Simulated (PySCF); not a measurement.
**KLi (Lithium Potassium): levels of theory compared**

We compute a comparison of 5 runs (M06-2X/STO-6G, PBE0/STO-6G, SVWN5/STO-6G, wB97X-V/STO-6G, CCSDTQ/STO-6G) of KLi (Lithium Potassium). The job is set up through a Python script.

The results are computed with PySCF 2.14.0.

## (1) The structure to begin with

KLi has 2 atoms, charge 0, and is taken as a singlet. As SMILES, `[Li][K]`. Geometry: the measured bond length.

Bond lengths: Li1–K2 3.270 Å.

## (2) The energy at M06-2X/STO-6G (run 1)

The input, calc.py:

```python
from pyscf import gto, dft

mol = gto.Mole()
mol.atom = '''
Li   0.000000   0.000000   0.000000
K    0.000000   0.000000   3.270000
'''
mol.spin = 0
mol.charge = 0
mol.basis = 'sto-6g'
mol.verbose = 3
mol.max_memory = 1860
mol.build()

mf = dft.RKS(mol, xc='m06-2x')
mf.conv_tol = 1e-10
mf.grids.level = 5
mf.kernel()
if not mf.converged:
    mf = mf.newton().run(mf.mo_coeff, mf.mo_occ)

etot = mf.e_tot
print(f'total energy: {etot:.8f} hartree')
```

Run with:

```
$ OMP_NUM_THREADS=1 python calc.py
```

The program printed:

```text
converged SCF energy = -605.391795808946
total energy: -605.39179581 hartree
```

It took 2.1 s on 1 thread of Arm Neoverse V1, shared host; peak memory 0.17 GiB.

## (3) A single-point energy at PBE0/STO-6G (run 2)

The input, input.py:

```python
from pyscf import gto, dft

mol = gto.Mole()
mol.atom = [
    ('Li', (0.000000, 0.000000, 0.000000)),
    ('K', (0.000000, 0.000000, 3.270000)),
]
mol.charge = 0
mol.verbose = 3
mol.basis = 'sto-6g'
mol.max_memory = 1860
mol.build()

mf = dft.RKS(mol)
mf.xc = 'pbe0'
mf.conv_tol = 1e-10
mf.grids.level = 5
mf.kernel()
if not mf.converged:
    mf = mf.newton().run(mf.mo_coeff, mf.mo_occ)

e_tot = mf.e_tot
print('E = %.10f Eh' % e_tot)
```

Run with:

```
$ OMP_NUM_THREADS=1 python input.py
```

The program printed:

```text
converged SCF energy = -605.245796914229
E = -605.2457969142 Eh
```

It took 1.6 s on 1 thread of Arm Neoverse V1, shared host; peak memory 0.17 GiB.

Run 3 isn't shown in full; the table further down has it.

## (4) The energy at wB97X-V/STO-6G (run 4)

The input, job.py:

```python
from pyscf import gto, dft

system = gto.Mole()
system.atom = '''
Li       0.000000       0.000000       0.000000
K        0.000000       0.000000       3.270000
'''
system.basis = 'sto-6g'
system.max_memory = 1860
system.verbose = 4
system.build()

calc0 = dft.RKS(system, xc='wb97x-v')
calc0.grids.level = 5
calc0.conv_tol = 1e-10
calc0.nlcgrids.level = 1
calc0.kernel()
if not calc0.converged:
    calc0 = calc0.newton().run(calc0.mo_coeff, calc0.mo_occ)

etot = calc0.e_tot
print(f'total energy: {etot:.8f} hartree')
```

Run with:

```
$ OMP_NUM_THREADS=1 python job.py
```

The program printed:

```text
PySCF version 2.14.0

[INPUT] num. atoms = 2
[INPUT] num. electrons = 22
[INPUT] charge = 0
[INPUT] spin (= nelec alpha-beta = 2S) = 0
[INPUT] symmetry False subgroup None
[INPUT] Mole.unit = angstrom
[INPUT] Symbol           X                Y                Z      unit          X                Y                Z       unit  Magmom
[INPUT]  1 Li     0.000000000000   0.000000000000   0.000000000000 AA    0.000000000000   0.000000000000   0.000000000000 Bohr   0.0
[INPUT]  2 K      0.000000000000   0.000000000000   3.270000000000 AA    0.000000000000   0.000000000000   6.179404427328 Bohr   0.0

nuclear repulsion = 9.22418991511926
number of shells = 10
number of NR pGTOs = 108
number of NR cGTOs = 18
basis = sto-6g
ecp = {}

[... 58 lines left out ...]
converged SCF energy = -605.347885204898
total energy: -605.34788520 hartree
```

It took 7.5 s on 1 thread of Arm Neoverse V1, shared host; peak memory 0.17 GiB.

## (5) A single-point energy at CCSDTQ/STO-6G (run 5)

The input, calc.py:

```python
# Lithium Potassium
from pyscf import gto, cc

mol = gto.Mole()
mol.atom = '''
Li     0.000000     0.000000     0.000000
K      0.000000     0.000000     6.179404
'''
mol.max_memory = 1860
mol.basis = 'sto-6g'
mol.spin = 0
mol.verbose = 3
mol.unit = 'bohr'
mol.build()

myscf = mol.RHF()
myscf.conv_tol = 1e-10
myscf.kernel()
if not myscf.converged:
    myscf = myscf.newton().run(myscf.mo_coeff, myscf.mo_occ)

mycc = cc.CCSDTQ(myscf, frozen=5)
mycc.kernel()
etot = mycc.e_tot
print('E(%s) = %.9f' % ('CCSDTQ', etot))
```

Run with:

```
$ OMP_NUM_THREADS=1 python calc.py
```

The program printed:

```text
converged SCF energy = -604.642754537784
_make_eris_incore_RCCSDTQ

WARN: A large `blksize` is being used, which may cause large memory consumption
      for storing contraction intermediates. If memory is sufficient, consider using
      `pyscf.cc.rccsdtq_highm.RCCSDTQ` instead.

RCCSDTQ converged
E(RCCSDTQ) = -604.6878995944051   E_corr = -0.04514505662074452
E_corr(same-spin) = -0.00463947468191954
E_corr(oppo-spin) = -0.040505581938825
E(CCSDTQ) = -604.687899594
```

Wall time 35 s (1 thread of Arm Neoverse V1, shared host); peak memory 0.19 GiB.

## (6) The series

```csv
run,level,nlc grid,integration grid,energy (Eh),dipole moment (D) of the reference,HOMO energy (eV),LUMO energy (eV),wall time
1,M06-2X/STO-6G,–,5,-605.391796,4.53,-2.26,1.43,2.1 s
2,PBE0/STO-6G,–,5,-605.245797,5.21,-1.55,1.12,1.6 s
3,SVWN5/STO-6G,–,5,-603.487016,4.00,-1.18,0.25,1.5 s
4,wB97X-V/STO-6G,1,5,-605.347885,5.89,-3.04,2.92,7.5 s
5,CCSDTQ/STO-6G,–,–,-604.687900,6.58,-2.44,3.81,35 s
```

## (7) What came out

| quantity | value |
| --- | --- |
| run 5: total energy | -604.68790 Eh |
| run 5: dipole moment (Hartree–Fock density) | 6.58 D |
| run 5: HOMO energy (Hartree–Fock orbitals) | -2.44 eV |
| run 5: LUMO energy (Hartree–Fock orbitals) | 3.81 eV |
| run 5: HOMO–LUMO gap (Hartree–Fock orbitals) | 6.25 eV |
| run 5: correlation energy (5 core orbitals frozen) | -45.1 mEh |
| run 5: T1 diagnostic | 0.021 |

What this shows: Over runs 1, 2, 3, 4 the dipole moment (its size) runs from 4.00 D (SVWN5/STO-6G) to 5.89 D (wB97X-V/STO-6G). Over runs 1, 2, 3, 4 the HOMO–LUMO gap runs from 1.43 eV (SVWN5/STO-6G) to 5.96 eV (wB97X-V/STO-6G). Totals of different functionals can't be ranked against each other. In runs 1, 2, 3, 4, 5 the basis is minimal, so the values are rough. All runs together took 48 s, the longest 35 s.
